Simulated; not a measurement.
**A two-dimensional sheet of SnO₂ of the 1T type: a line through an energy map**

One line of a two-coordinate grid on a two-dimensional sheet of SnO₂ of the 1T type (3 atoms in the cell): lattice constant a of the sheet (both vectors scaled alike) is varied, at thickness: height of O2 above O3, all heights scaled alike = 1.820 Å.

Program: an electronic-structure code. Level of theory: DFT PBE+D3(BJ), scalar-relativistic, plane waves, PAW. These are calculated values, not measurements.

17 further runs of the same task are left out: 17 set aside as unsound or not needed.

### Step 1. The starting structure

It takes space group P-3m1 (No. 164, trigonal). Conventional cell: a = 2.958 Å, b = 2.958 Å, c = 32.000 Å, α = 90.00°, β = 90.00°, γ = 120.00°. Sn (site symmetry -3m) is surrounded by 6 O at 1.94 Å. O (site symmetry 3m) is surrounded by 3 Sn at 1.94 Å.

As a file:

```
CELL_PARAMETERS angstrom
2.95800 0.00000 0.00000
-1.47900 2.56170 0.00000
0.00000 0.00000 32.00000
ATOMIC_POSITIONS crystal
Sn 0.00000 0.00000 0.50000
O 0.33333 0.66667 0.52844
O 0.66667 0.33333 0.47156
```

This is the geometry of the first run shown, built on a cell relaxed beforehand with the same method.

### Step 2. What is varied

Atoms count from 1 in the order of the input.

The lattice constant and the thickness of a sheet are varied, nothing relaxed.

First coordinate, lattice constant a of the sheet (both vectors scaled alike): 7 values from 2.958 to 3.472 Å. Second coordinate, thickness: height of O2 above O3, all heights scaled alike: 7 values from 1.820 to 2.242 Å.

Nothing else is relaxed. Points are written as (first, second).

### Step 3. Point (2.958 Å, 1.820 Å)

The sheet is isolated along c: the input cuts the Coulomb interaction between periodic copies.

input.yaml reads:

```yaml
crystal:
  lattice:
    - [2.958, 0.0, 0.0]
    - [-1.479, 2.5617031444, 0.0]
    - [0.0, 0.0, 32.0]
  atoms:
    - { symbol: Sn, position: [0.0, 0.0, 0.5] }
    - { symbol: O, position: [0.3333333333, 0.6666666667, 0.5284375] }
    - { symbol: O, position: [0.6666666667, 0.3333333333, 0.4715625] }
  periodic: [true, true, false]
basis:
  ecutwfc: 420
kpoints:
  mp_grid: { grid: [9, 9, 1] }
hamiltonian:
  xc: pbe
  pseudopotentials: { kind: paw, paw: { folder: soft_1 } }
  dispersion: d3bj
scf:
  occupations: { method: gaussian, width: 0.02 }
output:
  forces: true
  stress: true
  eigenvalues: true
```

On the command line:

```sh
$ dft run input.yaml --threads 1 --pin off --max-ram 3072MiB --backend cpu --events-out ev --progress --plain --runs-dir out
```

Standard output:

```text
Warning: RAYON_NUM_THREADS=1 ignored (pool sized by the plan → 1); use --threads N
Engine: dft, aarch64-unknown-linux-gnu
Pseudopotentials: kind: paw
Pseudopotential: Sn, paw, valence charge 14, recommended cutoff 420 eV (normal), <dir>
Pseudopotential: O, paw, valence charge 6, recommended cutoff 420 eV (normal), <dir>
Functional definition: PBE
  parameter kappa = 0.804
  parameter beta = 0.06672455060314922
  exchange = pbe_x(kappa = kappa, mu = beta*pi^2/3)
  correlation = pbe_c(beta = beta)
Crystal: 3 atoms, lattice volume = 242.481 Å³
Basis set: ecut = 420 eV, 4655 PW (Γ), exchange–correlation on 40×40×432 points (8 copies of the dense FFT grid, shifted against one another)
Bands: 17, of which v1, the nominal top of the filled ones, is band 13 counted from 1 (12 counted from 0)
Symmetry: 12 space group operations
Space group: P-3m1 (ITA 164), of the structure as read, at distance tolerance 6.2e-5 Å
k-points: 12 of 81
Non-local potential: Sn, projectors of the file, l = 0: 2, l = 1: 2, l = 2: 2, l = 3: 1
Non-local potential: O, projectors of the file, l = 0: 2, l = 1: 2, l = 2: 1
PAW form: soft (Blöchl's): semilocal exchange-correlation on the pseudo side does not see the compensation charge
PAW one-centre angular grid: Sn, 590 points (default); XC on 64 Gauss nodes
PAW one-centre angular grid: O, 110 points (default); XC on 64 Gauss nodes
Initial density: superposition of atomic densities (neutral atoms: chi_scale 0, normalization atom)
Initial wavefunctions: pseudopotential atomic-orbital guess
Functional: x = pbe(κ = 0.804, μ = 0.2195149727645171), c = pbe(β = 0.06672455060314922)
SCF iter   1: F=—  HF=-7160.677048 eV  |F-HF|=—  |Δ(HF+E_count)|=         —  Δρ=7.20e-2  dr2=1.12e1  ethr=3.10e-3  ⟨swp⟩=17.0  Hψ=2336  notcnv=0
preconditioner: auto → Resta (q_TF=auto, 1.881 Å⁻¹)  ε∞=1.3  [insulator: Δε(μ)=6.659 eV  Ē_g=21.584 eV  σ=0.020 eV  W_gap=1.00  n_scr=18 (ndim 8)  ℏωp=12.2 eV  f_vac=0.827  D(μ)=0.00/eV (n_scr^D=0)  ε∞_Penn≈1.3  vacuum switching on, ρ_ref=3.4e-2 e/Å³]
SCF iter   2: F=—  HF=-7157.475146 eV  |F-HF|=—  |Δ(HF+E_count)|=    3.20e0  Δρ=3.02e-2  dr2=9.19e-1  ethr=3.10e-3  ⟨swp⟩=5.8  Hψ=852  notcnv=0
SCF iter   3: F=—  HF=-7157.216299 eV  |F-HF|=—  |Δ(HF+E_count)|=   2.59e-1  Δρ=9.89e-3  dr2=9.64e-2  ethr=3.10e-3  ⟨swp⟩=3.3  Hψ=522  notcnv=0
SCF iter   4: F=—  HF=-7157.223936 eV  |F-HF|=—  |Δ(HF+E_count)|=   7.64e-3  Δρ=1.49e-3  dr2=2.82e-3  ethr=3.71e-4  ⟨swp⟩=4.3  Hψ=537  notcnv=0
SCF iter   5: F=—  HF=-7157.222293 eV  |F-HF|=—  |Δ(HF+E_count)|=   1.64e-3  Δρ=2.05e-4  dr2=6.61e-5  ethr=1.08e-5  ⟨swp⟩=3.8  Hψ=634  notcnv=0
SCF iter   6: F=—  HF=-7157.222282 eV  |F-HF|=—  |Δ(HF+E_count)|=   1.08e-5  Δρ=6.72e-5  dr2=4.25e-6  ethr=2.54e-7  ⟨swp⟩=3.3  Hψ=503  notcnv=0
SCF iter   7: F=—  HF=-7157.222285 eV  |F-HF|=—  |Δ(HF+E_count)|=   2.95e-6  Δρ=1.46e-5  dr2=3.38e-7  ethr=1.64e-8  ⟨swp⟩=3.8  Hψ=530  notcnv=0
SCF iter   8: F=-7157.222285 eV  HF=-7157.222285 eV  |F-HF|=5.04e-9  |Δ(HF+E_count)|=   8.28e-8  Δρ=1.98e-6  dr2=7.20e-9  ethr=3.85e-10  ⟨swp⟩=16.8  Hψ=1861  notcnv=0
SCF 1 converged in 8 iterations: F = -7157.222285 eV  dr2 = 7.20e-9
SCF converged after 8 iterations
Free energy (F): -7157.222285 eV
Harris-Foulkes:  -7157.222285 eV  (|F-HF|=5.04e-9)
Internal energy: -7157.222285 eV  (E = F + TS)
E sigma→0 (E₀):  -7157.222285 eV
Fermi energy:    -5.829658 eV
--- Per-component energies (eV) ---
  E_band       = -504.869999
  E_kinetic    = 524.978723
  E_local      = -58731.310541  (includes V_loc(G=0)·N_el)
  E_nonlocal   = 254.560567
  E_hartree    = 29067.352117
  E_xc         = -272.128721
  E_vxc        = -267.590617  (∫ρ·V_xc dr)
  E_paw        = -4703.016167  (= ΣΔE_a)
  E_vpaw       = -420.218541  (= ΣTr[D̂ρ^β])
  E_aug_tail   = 0.001773  (compensation charges beyond the density's cutoff)
  E_ewald      = 26702.764573
  E_disp       = -0.424609  (pairwise vdW)
  E_smearing   = -0.000000  (= −TS)
  E_closure    = 0.000000  (closes the sum)
  Σ components = -7157.222285   (vs F -7157.222285, Δ=0.00e0)
--- Forces (eV/Å), atoms counted from 1 ---
  atom   1  Sn     0.00000000     0.00000000     0.00000000
  atom   2  O      0.00000000     0.00000000     4.81730797
  atom   3  O     -0.00000000    -0.00000000    -4.81730797
  max |Σ_I F_I| component: 4.63e-18 eV/Å
--- 2D stress c σ (N/m, compression-positive) ---
       37.197984       0.000000       0.000000
        0.000000      37.197984       0.000000
        0.000000       0.000000       0.000000
  P = ½ c Tr σ = 37.1980 N/m
--- Band table (eV; the first three rows and the last of 12) ---
  k-point 0: bands = ["-29.1250", "-27.6640", "-27.6640", "-27.0367", "-27.0367", "-26.5030", "-25.0972", "-11.5506", "-9.7179", "-9.7179", "-9.4427", "-8.7047", "-8.7047", "-3.4294", "-0.8885 (-0.8885°)", "-0.1432", "-0.1048"]
  k-point 1: bands = ["-28.9468", "-27.9692", "-27.6010", "-27.1287", "-27.0437", "-26.4793", "-24.5842", "-11.8220", "-10.3992", "-10.0365", "-9.5407", "-8.7166", "-8.6247", "-2.7427", "-0.5427 (-0.5427°)", "0.1631", "0.2400"]
  k-point 2: bands = ["-28.8114", "-28.1849", "-27.4564", "-27.2311", "-27.0409", "-26.4085", "-23.6095", "-12.9108", "-11.4504", "-10.7414", "-9.7309", "-8.6768", "-8.4942", "-1.3043", "0.1116 (0.1116°)", "0.8954", "1.1881"]
  k-point 11: bands = ["-28.8550", "-28.8550", "-27.1827", "-27.1827", "-26.9781", "-23.4735", "-23.4735", "-15.5674", "-12.4488", "-12.4488", "-11.4479", "-8.3687", "-8.3687", "1.4903", "3.4017", "4.4899", "4.4899"]
  ° read free of the cell's end (the report's vacuum.weakly_bound_levels)
```

Run time: 4.2 s. Hardware: 1 thread of Arm Neoverse V1, shared host; peak memory 0.4 GiB.

From the log: gap on the mesh 4.80 eV; ionisation potential 8.23 eV; electron affinity 3.43 eV.

### Step 4. The run at (3.044 Å, 1.820 Å)

input.yaml, as its differences from that of step 3:

```diff
@@ -2,4 +2,4 @@
   lattice:
-    - [2.958, 0.0, 0.0]
-    - [-1.479, 2.5617031444, 0.0]
+    - [3.044, 0.0, 0.0]
+    - [-1.522, 2.6361813291, 0.0]
     - [0.0, 0.0, 32.0]
```

On the command line:

```sh
$ dft run input.yaml --threads 1 --pin off --max-ram 3072MiB --backend cpu --events-out ev --progress --plain --runs-dir out
```

Standard output:

```text
[... 33 lines left out ...]
SCF 1 converged in 8 iterations: F = -7158.057102 eV  dr2 = 6.83e-9
SCF converged after 8 iterations
Free energy (F): -7158.057102 eV
Harris-Foulkes:  -7158.057102 eV  (|F-HF|=3.01e-9)
Internal energy: -7158.057102 eV  (E = F + TS)
E sigma→0 (E₀):  -7158.057102 eV
Fermi energy:    -6.095583 eV
--- Per-component energies (eV) ---
  E_band       = -501.913320
  E_kinetic    = 519.448302
  E_local      = -55566.367665  (includes V_loc(G=0)·N_el)
  E_nonlocal   = 252.998839
  E_hartree    = 27488.375420
  E_xc         = -270.828133
  E_vxc        = -265.834093  (∫ρ·V_xc dr)
  E_paw        = -4701.804265  (= ΣΔE_a)
  E_vpaw       = -418.905709  (= ΣTr[D̂ρ^β])
  E_aug_tail   = 0.001829  (compensation charges beyond the density's cutoff)
  E_ewald      = 25120.517604
  E_disp       = -0.399032  (pairwise vdW)
  E_smearing   = -0.000000  (= −TS)
  E_closure    = -0.000000  (closes the sum)
  Σ components = -7158.057102   (vs F -7158.057102, Δ=0.00e0)
--- Forces (eV/Å), atoms counted from 1 ---
  atom   1  Sn    -0.00000000    -0.00000000     0.00000000
  atom   2  O      0.00000000     0.00000000     3.44206973
  atom   3  O     -0.00000000    -0.00000000    -3.44206973
  max |Σ_I F_I| component: 8.88e-16 eV/Å
--- 2D stress c σ (N/m, compression-positive) ---
       23.299932       0.000000       0.000000
        0.000000      23.299932       0.000000
        0.000000       0.000000       0.000000
  P = ½ c Tr σ = 23.2999 N/m
--- Band table (eV; the first three rows and the last of 12) ---
  k-point 0: bands = ["-28.6166", "-27.6061", "-27.6061", "-27.1363", "-27.1363", "-26.3973", "-24.7182", "-11.3676", "-9.6032", "-9.6032", "-9.1981", "-8.8116", "-8.8116", "-4.0492", "-1.2467 (-1.2467°)", "-0.1738", "-0.1444"]
  k-point 1: bands = ["-28.4732", "-27.8314", "-27.5573", "-27.1951", "-27.1401", "-26.3654", "-24.3327", "-11.6809", "-10.2691", "-9.9518", "-9.4115", "-8.6806", "-8.6205", "-3.3745", "-0.8979 (-0.8979°)", "0.0954", "0.1493"]
  k-point 2: bands = ["-28.4705", "-27.9125", "-27.4480", "-27.2683", "-27.1319", "-26.2528", "-23.5501", "-12.7861", "-11.2678", "-10.6423", "-9.5744", "-8.5139", "-8.4932", "-1.9913", "-0.2625 (-0.2625°)", "0.7400", "1.0370"]
  k-point 11: bands = ["-28.5420", "-28.5420", "-27.2286", "-27.2286", "-27.1088", "-23.5450", "-23.5450", "-15.2865", "-12.2059", "-12.2059", "-11.1360", "-8.2544", "-8.2544", "0.5451", "2.7637", "4.1103", "4.1103"]
  ° read free of the cell's end (the report's vacuum.weakly_bound_levels)
```

It took 4.5 s on 1 thread of Arm Neoverse V1, shared host; peak memory 0.43 GiB.

This gives gap on the mesh 4.09 eV; ionisation potential 8.14 eV; electron affinity 4.05 eV.

### Step 5. The run at (3.129 Å, 1.820 Å)

input.yaml, as its differences from that of step 4:

```diff
@@ -2,4 +2,4 @@
   lattice:
-    - [3.044, 0.0, 0.0]
-    - [-1.522, 2.6361813291, 0.0]
+    - [3.129, 0.0, 0.0]
+    - [-1.5645, 2.7097934884, 0.0]
     - [0.0, 0.0, 32.0]
```

On the command line:

```sh
$ dft run input.yaml --threads 1 --pin off --max-ram 3072MiB --backend cpu --events-out ev --progress --plain --runs-dir out
```

Standard output:

```text
Warning: RAYON_NUM_THREADS=1 ignored (pool sized by the plan → 1); use --threads N
[... 9 set-up lines as earlier in the session ...]
Crystal: 3 atoms, lattice volume = 271.326 Å³
Basis set: ecut = 420 eV, 5279 PW (Γ), exchange–correlation on 48×48×432 points (8 copies of the dense FFT grid, shifted against one another)
Bands: 17, of which v1, the nominal top of the filled ones, is band 13 counted from 1 (12 counted from 0)
[... 1 set-up line as earlier in the session ...]
Space group: P-3m1 (ITA 164), of the structure as read, at distance tolerance 6.5e-5 Å
k-points: 12 of 81
[... 8 set-up lines as earlier in the session ...]
SCF iter   1: F=—  HF=-7161.834537 eV  |F-HF|=—  |Δ(HF+E_count)|=         —  Δρ=6.48e-2  dr2=1.11e1  ethr=3.10e-3  ⟨swp⟩=14.0  Hψ=1925  notcnv=0
preconditioner: auto → Resta (q_TF=auto, 1.846 Å⁻¹)  ε∞=1.3  [insulator: Δε(μ)=5.411 eV  Ē_g=20.310 eV  σ=0.020 eV  W_gap=1.00  n_scr=18 (ndim 8)  ℏωp=11.5 eV  f_vac=0.827  D(μ)=0.00/eV (n_scr^D=0)  ε∞_Penn≈1.3  vacuum switching on, ρ_ref=3.0e-2 e/Å³]
SCF iter   2: F=—  HF=-7158.960365 eV  |F-HF|=—  |Δ(HF+E_count)|=    2.87e0  Δρ=3.31e-2  dr2=1.40e0  ethr=3.10e-3  ⟨swp⟩=5.4  Hψ=823  notcnv=0
SCF iter   3: F=—  HF=-7158.562927 eV  |F-HF|=—  |Δ(HF+E_count)|=   3.97e-1  Δρ=9.58e-3  dr2=1.12e-1  ethr=3.10e-3  ⟨swp⟩=3.5  Hψ=554  notcnv=0
SCF iter   4: F=—  HF=-7158.562275 eV  |F-HF|=—  |Δ(HF+E_count)|=   6.51e-4  Δρ=1.43e-3  dr2=2.78e-3  ethr=4.30e-4  ⟨swp⟩=4.0  Hψ=487  notcnv=0
SCF iter   5: F=—  HF=-7158.560268 eV  |F-HF|=—  |Δ(HF+E_count)|=   2.01e-3  Δρ=1.90e-4  dr2=6.54e-5  ethr=1.07e-5  ⟨swp⟩=3.9  Hψ=653  notcnv=0
SCF iter   6: F=—  HF=-7158.560221 eV  |F-HF|=—  |Δ(HF+E_count)|=   4.70e-5  Δρ=7.15e-5  dr2=7.59e-6  ethr=2.52e-7  ⟨swp⟩=3.2  Hψ=471  notcnv=0
SCF iter   7: F=—  HF=-7158.560221 eV  |F-HF|=—  |Δ(HF+E_count)|=   5.79e-8  Δρ=1.73e-5  dr2=6.60e-7  ethr=2.92e-8  ⟨swp⟩=3.2  Hψ=492  notcnv=0
SCF iter   8: F=-7158.560221 eV  HF=-7158.560221 eV  |F-HF|=5.28e-8  |Δ(HF+E_count)|=   5.47e-8  Δρ=5.98e-6  dr2=6.32e-8  ethr=3.85e-10  ⟨swp⟩=15.5  Hψ=1702  notcnv=0
SCF 1 converged in 8 iterations: F = -7158.560221 eV  dr2 = 6.32e-8
SCF converged after 8 iterations
Free energy (F): -7158.560221 eV
Harris-Foulkes:  -7158.560221 eV  (|F-HF|=5.28e-8)
Internal energy: -7158.560221 eV  (E = F + TS)
E sigma→0 (E₀):  -7158.560221 eV
Fermi energy:    -6.333722 eV
--- Per-component energies (eV) ---
  E_band       = -499.177877
  E_kinetic    = 514.525625
  E_local      = -52694.664634  (includes V_loc(G=0)·N_el)
  E_nonlocal   = 251.732698
  E_hartree    = 26055.569671
  E_xc         = -269.642040
  E_vxc        = -264.220766  (∫ρ·V_xc dr)
  E_paw        = -4700.698230  (= ΣΔE_a)
  E_vpaw       = -417.672542  (= ΣTr[D̂ρ^β])
  E_aug_tail   = 0.001916  (compensation charges beyond the density's cutoff)
  E_ewald      = 23684.990793
  E_disp       = -0.376019  (pairwise vdW)
  E_smearing   = -0.000000  (= −TS)
  E_closure    = 0.000000  (closes the sum)
  Σ components = -7158.560221   (vs F -7158.560221, Δ=0.00e0)
--- Forces (eV/Å), atoms counted from 1 ---
  atom   1  Sn     0.00000000    -0.00000000     0.00000000
  atom   2  O      0.00000000     0.00000000     2.36573160
  atom   3  O     -0.00000000    -0.00000000    -2.36573160
  max |Σ_I F_I| component: 1.05e-30 eV/Å
--- 2D stress c σ (N/m, compression-positive) ---
       12.693397      -0.000000       0.000000
        0.000000      12.693397       0.000000
        0.000000       0.000000       0.000000
  P = ½ c Tr σ = 12.6934 N/m
--- Band table (eV; the first three rows and the last of 12) ---
  k-point 0: bands = ["-28.2525", "-27.5812", "-27.5812", "-27.2380", "-27.2380", "-26.2268", "-24.3802", "-11.2012", "-9.4873", "-9.4873", "-8.9802", "-8.8751", "-8.8751", "-4.6191", "-1.5894 (-1.5894°)", "-0.1822", "-0.1780"]
  k-point 1: bands = ["-28.1464", "-27.7476", "-27.5440", "-27.2752", "-27.2393", "-26.1796", "-24.0905", "-11.5548", "-10.1360", "-9.8614", "-9.2936", "-8.6985", "-8.5002", "-3.9618", "-1.2600 (-1.2600°)", "0.0373", "0.1048"]
  k-point 2: bands = ["-28.2316", "-27.7588", "-27.4638", "-27.3257", "-27.2262", "-26.0104", "-23.4746", "-12.6618", "-11.0778", "-10.5299", "-9.4088", "-8.5062", "-8.3266", "-2.6437", "-0.6436 (-0.6436°)", "0.6044", "0.9244"]
  k-point 11: bands = ["-28.3046", "-28.3046", "-27.2918", "-27.2918", "-27.2360", "-23.5713", "-23.5713", "-15.0173", "-11.9539", "-11.9539", "-10.8396", "-8.1393", "-8.1393", "-0.2965", "2.1647", "3.7392", "3.7392"]
  ° read free of the cell's end (the report's vacuum.weakly_bound_levels)
```

It took 4.4 s on 1 thread of Arm Neoverse V1, shared host; peak memory 0.43 GiB.

From the log: gap on the mesh 3.43 eV; ionisation potential 8.05 eV; electron affinity 4.62 eV.

### Step 6. The run at (3.215 Å, 1.820 Å)

input.yaml, as its differences from that of step 5:

```diff
@@ -2,4 +2,4 @@
   lattice:
-    - [3.129, 0.0, 0.0]
-    - [-1.5645, 2.7097934884, 0.0]
+    - [3.215, 0.0, 0.0]
+    - [-1.6075, 2.7842716732, 0.0]
     - [0.0, 0.0, 32.0]
```

On the command line:

```sh
$ dft run input.yaml --threads 1 --pin off --max-ram 3072MiB --backend cpu --events-out ev --progress --plain --runs-dir out
```

Standard output:

```text
[... 34 lines left out ...]
SCF 1 converged in 9 iterations: F = -7158.807583 eV  dr2 = 5.32e-9
SCF converged after 9 iterations
Free energy (F): -7158.807583 eV
Harris-Foulkes:  -7158.807583 eV  (|F-HF|=3.48e-9)
Internal energy: -7158.807583 eV  (E = F + TS)
E sigma→0 (E₀):  -7158.807583 eV
Fermi energy:    -6.546086 eV
--- Per-component energies (eV) ---
  E_band       = -496.545183
  E_kinetic    = 510.045727
  E_local      = -50021.256870  (includes V_loc(G=0)·N_el)
  E_nonlocal   = 250.693100
  E_hartree    = 24721.583437
  E_xc         = -268.537493
  E_vxc        = -262.707211  (∫ρ·V_xc dr)
  E_paw        = -4699.659124  (= ΣΔE_a)
  E_vpaw       = -416.480219  (= ΣTr[D̂ρ^β])
  E_aug_tail   = 0.001948  (compensation charges beyond the density's cutoff)
  E_ewald      = 22348.676512
  E_disp       = -0.354821  (pairwise vdW)
  E_smearing   = -0.000000  (= −TS)
  E_closure    = 0.000000  (closes the sum)
  Σ components = -7158.807583   (vs F -7158.807583, Δ=0.00e0)
--- Forces (eV/Å), atoms counted from 1 ---
  atom   1  Sn     0.00000000    -0.00000000     0.00000000
  atom   2  O      0.00000000     0.00000000     1.51033260
  atom   3  O     -0.00000000    -0.00000000    -1.51033260
  max |Σ_I F_I| component: 2.22e-16 eV/Å
--- 2D stress c σ (N/m, compression-positive) ---
        4.494254       0.000000       0.000000
        0.000000       4.494254       0.000000
        0.000000       0.000000       0.000000
  P = ½ c Tr σ = 4.4943 N/m
--- Band table (eV; the first three rows and the last of 12) ---
  k-point 0: bands = ["-28.0263", "-27.5790", "-27.5790", "-27.3380", "-27.3380", "-25.9708", "-24.0717", "-11.0528", "-9.3677", "-9.3677", "-8.9030", "-8.9030", "-8.7801", "-5.1419", "-1.9096 (-1.9096°)", "-0.2079", "-0.1827"]
  k-point 1: bands = ["-27.9543", "-27.7023", "-27.5516", "-27.3604", "-27.3370", "-25.9079", "-23.8554", "-11.4430", "-9.9973", "-9.7633", "-9.1735", "-8.6862", "-8.3691", "-4.5062", "-1.6067 (-1.6067°)", "-0.0162", "0.0788"]
  k-point 2: bands = ["-28.0667", "-27.6989", "-27.4964", "-27.3937", "-27.3186", "-25.6958", "-23.3814", "-12.5384", "-10.8786", "-10.4039", "-9.2356", "-8.4764", "-8.1717", "-3.2564", "-1.0163 (-1.0163°)", "0.4722", "0.8375"]
  k-point 11: bands = ["-28.1285", "-28.1285", "-27.3636", "-27.3636", "-27.3576", "-23.5547", "-23.5547", "-14.7542", "-11.6923", "-11.6923", "-10.5518", "-8.0233", "-8.0233", "-1.0631", "1.5940", "3.3628", "3.3628"]
  ° read free of the cell's end (the report's vacuum.weakly_bound_levels)
```

Wall time 4.6 s (1 thread of Arm Neoverse V1, shared host); peak memory 0.44 GiB.

From the log: gap on the mesh 2.81 eV; ionisation potential 7.95 eV; electron affinity 5.14 eV.

(Continued in part 2 of 2.)
